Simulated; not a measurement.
# Al15GaN16 (superlattice of 1 GaN and 15 AlN bilayers): relaxing cell and atoms and single point, part 2 of 2

The task, for Al15GaN16 (superlattice of 1 GaN and 15 AlN bilayers): 3 runs in a chain (relaxing cell and atoms and single point).

DFT PBE, scalar-relativistic, plane waves, PAW, and further levels as typed in the inputs. The steps go on from the part before.

**3. Single point**

It takes the final geometry of step 2.

input.yaml reads:

```yaml
crystal:
  lattice:
    - [3.1298, 0.0, 0.0]
    - [-1.5649, 2.7104863088, 0.0]
    - [0.0, 0.0, 40.3029756517]
  atoms:
    - { symbol: Al, position: [0.6666666667, 0.3333333333, 0.0653148563] }
    - { symbol: Al, position: [0.3333333333, 0.6666666667, 0.1276146779] }
    - { symbol: Al, position: [0.6666666667, 0.3333333333, 0.1898777172] }
    - { symbol: Al, position: [0.3333333333, 0.6666666667, 0.2521417604] }
    - { symbol: Al, position: [0.6666666667, 0.3333333333, 0.3144057333] }
    - { symbol: Al, position: [0.3333333333, 0.6666666667, 0.376669665] }
    - { symbol: Al, position: [0.6666666667, 0.3333333333, 0.4389336609] }
    - { symbol: Al, position: [0.3333333333, 0.6666666667, 0.5011976166] }
    - { symbol: Al, position: [0.6666666667, 0.3333333333, 0.5634615837] }
    - { symbol: Al, position: [0.3333333333, 0.6666666667, 0.6257255896] }
    - { symbol: Al, position: [0.6666666667, 0.3333333333, 0.6879895382] }
    - { symbol: Al, position: [0.3333333333, 0.6666666667, 0.7502535244] }
    - { symbol: Al, position: [0.6666666667, 0.3333333333, 0.8125172999] }
    - { symbol: Al, position: [0.3333333333, 0.6666666667, 0.8747836778] }
    - { symbol: Al, position: [0.6666666667, 0.3333333333, 0.9369912401] }
    - { symbol: Ga, position: [0.3333333333, 0.6666666667, 0.0014118345] }
    - { symbol: "N", position: [0.3333333333, 0.6666666667, 0.0507627952] }
    - { symbol: "N", position: [0.6666666667, 0.3333333333, 0.1128134127] }
    - { symbol: "N", position: [0.3333333333, 0.6666666667, 0.1750813233] }
    - { symbol: "N", position: [0.6666666667, 0.3333333333, 0.2373440506] }
    - { symbol: "N", position: [0.3333333333, 0.6666666667, 0.2996078288] }
    - { symbol: "N", position: [0.6666666667, 0.3333333333, 0.3618717642] }
    - { symbol: "N", position: [0.3333333333, 0.6666666667, 0.4241357178] }
    - { symbol: "N", position: [0.6666666667, 0.3333333333, 0.4863997068] }
    - { symbol: "N", position: [0.3333333333, 0.6666666667, 0.5486636823] }
    - { symbol: "N", position: [0.6666666667, 0.3333333333, 0.6109276831] }
    - { symbol: "N", position: [0.3333333333, 0.6666666667, 0.6731917001] }
    - { symbol: "N", position: [0.6666666667, 0.3333333333, 0.7354556812] }
    - { symbol: "N", position: [0.3333333333, 0.6666666667, 0.7977196003] }
    - { symbol: "N", position: [0.6666666667, 0.3333333333, 0.8599827194] }
    - { symbol: "N", position: [0.3333333333, 0.6666666667, 0.9222513941] }
    - { symbol: "N", position: [0.6666666667, 0.3333333333, 0.9844508742] }
scf:
  occupations: { method: fixed }
  n_extra_bands: 4
output:
  eigenvalues: true
hamiltonian:
  xc: pbe
  pseudopotentials: { kind: paw, paw: { folder: soft_1 } }
kpoints:
  mp_grid: { grid: [8, 8, 1] }
```

On the command line:

```console
dft run input.yaml --threads 16 --pin off --max-ram 49152MiB --backend cpu --events-out ev --progress --plain --runs-dir out
```

Log (excerpt; [...] marks lines left out):

```text
Warning: RAYON_NUM_THREADS=16 ignored (pool sized by the plan → 16); use --threads N
scf.n_extra_bands = 4 over 69 filled bands (N_el = 138.0): the run solves 73 bands
[...]
Pseudopotentials: kind: paw
Pseudopotential: Al, paw, valence charge 3, recommended cutoff 420 eV (normal), <dir>
Pseudopotential: Ga, paw, valence charge 13, recommended cutoff 420 eV (normal), <dir>
Pseudopotential: N, paw, valence charge 5, recommended cutoff 420 eV (normal), <dir>
Functional definition: PBE
[...]
Crystal: 32 atoms, lattice volume = 341.901 Å³
Basis set: ecut = 420 eV, 6627 PW (Γ)
Bands: 73, of which v1, the nominal top of the filled ones, is band 69 counted from 1 (68 counted from 0)
Symmetry: 6 space group operations
Space group: P3m1 (ITA 156), of the structure as read, at distance tolerance 7.0e-5 Å
k-points: 10 of 64 (time reversal used)
[...]
SCF iter   1: F=—  HF=-18053.476228 eV  |F-HF|=—  |Δ(HF+E_count)|=         —  Δρ=1.35e-1  dr2=7.40e1  ethr=3.10e-3  ⟨swp⟩=5.3  Hψ=2991  notcnv=0  defer=2
[...]
SCF iter  10: F=-18031.754266 eV  HF=-18031.754266 eV  |F-HF|=2.07e-9  |Δ(HF+E_count)|=   1.02e-7  Δρ=3.80e-6  dr2=2.73e-8  ethr=7.25e-11  ⟨swp⟩=8.9  Hψ=2829  notcnv=0
[...]
SCF converged after 10 iterations
Free energy (F): -18031.754266 eV
[...]
E sigma→0 (E₀):  -18031.754266 eV
Fermi energy:    7.430589 eV
[...]
--- Band table (eV; the first three rows and the last of 10) ---
[...]
```

Wall time 3.3 s (16 threads of Intel Xeon at 2.70GHz, shared host); peak memory 1.5 GiB.

**4. Single point: HSE06, mesh 6×6×1**

It takes the final geometry of step 2.

input.yaml: that of step 3 with these lines changed.

```diff
@@ -44,5 +44,5 @@
 hamiltonian:
-  xc: pbe
+  xc: hse06
   pseudopotentials: { kind: paw, paw: { folder: soft_1 } }
 kpoints:
-  mp_grid: { grid: [8, 8, 1] }
+  mp_grid: { grid: [6, 6, 1] }
```

On the command line:

```console
dft run input.yaml --threads 16 --pin off --max-ram 49152MiB --backend cpu --events-out ev --progress --plain --runs-dir out
```

Log (excerpt; [...] marks lines left out):

```text
Warning: RAYON_NUM_THREADS=16 ignored (pool sized by the plan → 16); use --threads N
scf.n_extra_bands = 4 over 69 filled bands (N_el = 138.0): the run solves 73 bands
[...]
Pseudopotentials: kind: paw
Pseudopotential: Al, paw, valence charge 3, recommended cutoff 420 eV (normal), <dir>
Pseudopotential: Ga, paw, valence charge 13, recommended cutoff 420 eV (normal), <dir>
Pseudopotential: N, paw, valence charge 5, recommended cutoff 420 eV (normal), <dir>
Functional definition: HSE06
[...]
davidson cushion auto → on  (no smearing: the cushion is to keep the highest requested band from converging to the state above it; pin scf.eigensolver.cushion to override)
Crystal: 32 atoms, lattice volume = 341.901 Å³
Basis set: ecut = 420 eV, 6627 PW (Γ)
Bands: 73, of which v1, the nominal top of the filled ones, is band 69 counted from 1 (68 counted from 0)
Symmetry: 6 space group operations
[...]
SCF 1 stopped early in 8 iterations: F = -18031.679075 eV  dr2 = 4.31e-4
[...]
Frozen-core exchange: fock
[...]
SCF 2 stopped early in 7 iterations: F = -18039.028431 eV  dr2 = 1.09e-5
hybrid outer 1: dexx = +6.645e-2 eV, tail = 1.12e-4 eV
[...]
Frozen-core exchange: fock
[...]
SCF iter   4: F=-18039.027482 eV  HF=-18039.027482 eV  |F-HF|=5.48e-8  |Δ(HF+E_count)|=   8.04e-8  Δρ=3.63e-6  dr2=6.84e-8  ethr=2.53e-10  ⟨swp⟩=4.3  Hψ=1419  notcnv=0
[...]
hybrid outer 2: dexx = +1.806e-6 eV, tail = 1.88e-7 eV, Δε = 7.29e-3 eV (about 3.38e-4 eV left of the loop's levels)
hybrid SCF converged: 2 outer / 11 inner (+8 warm-up), last move |dexx| = 1.81e-6 eV, tail = 1.88e-7 eV
Stability not checked: this state was not tested for a lower state beside it, because the functional holds exact exchange (a hybrid, or Hartree-Fock), whose exchange loop this test does not read (fock_operator; see scf.lower_state_search)
Free energy (F): -18039.027481 eV
Frozen-core exchange: fock
[...]
E sigma→0 (E₀):  -18039.027481 eV
Fermi energy:    6.556561 eV
[...]
--- Band table (eV; the first three rows and the last of 7) ---
[...]
```

Run time: 43 s. Hardware: 16 threads of Intel Xeon at 2.70GHz, shared host; peak memory 5.9 GiB.

**5. Summary of results**

This closing draws on all 2 parts.

| step | level | k mesh | volume (Å³/atom) | pressure (GPa) | energy above the lowest (meV/atom) | gap on the mesh (eV) | time |
| --- | --- | --- | --- | --- | --- | --- | --- |
| 2 | PBE | 8×8×1 | 10.68 | 0.5 | 0.0 | 3.41 | 30 s |
| 3 | PBE | 8×8×1 | 10.68 | n/a | 0.0 | 3.41 | 3.3 s |
| 4 | HSE06 | 6×6×1 | 10.68 | n/a | n/a | 4.72 | 43 s |

Energies compare only among runs of one formula, size, charge, level and basis; each such set counts from its lowest member.

```
            quantity                                                                        value
relaxed cell, step 2  a = 3.130 Å, b = 3.130 Å, c = 40.303 Å, α = 90.00°, β = 90.00°, γ = 120.00°
```

In words: The rows set the runs side by side; convergence of the settings was not tested in this session.
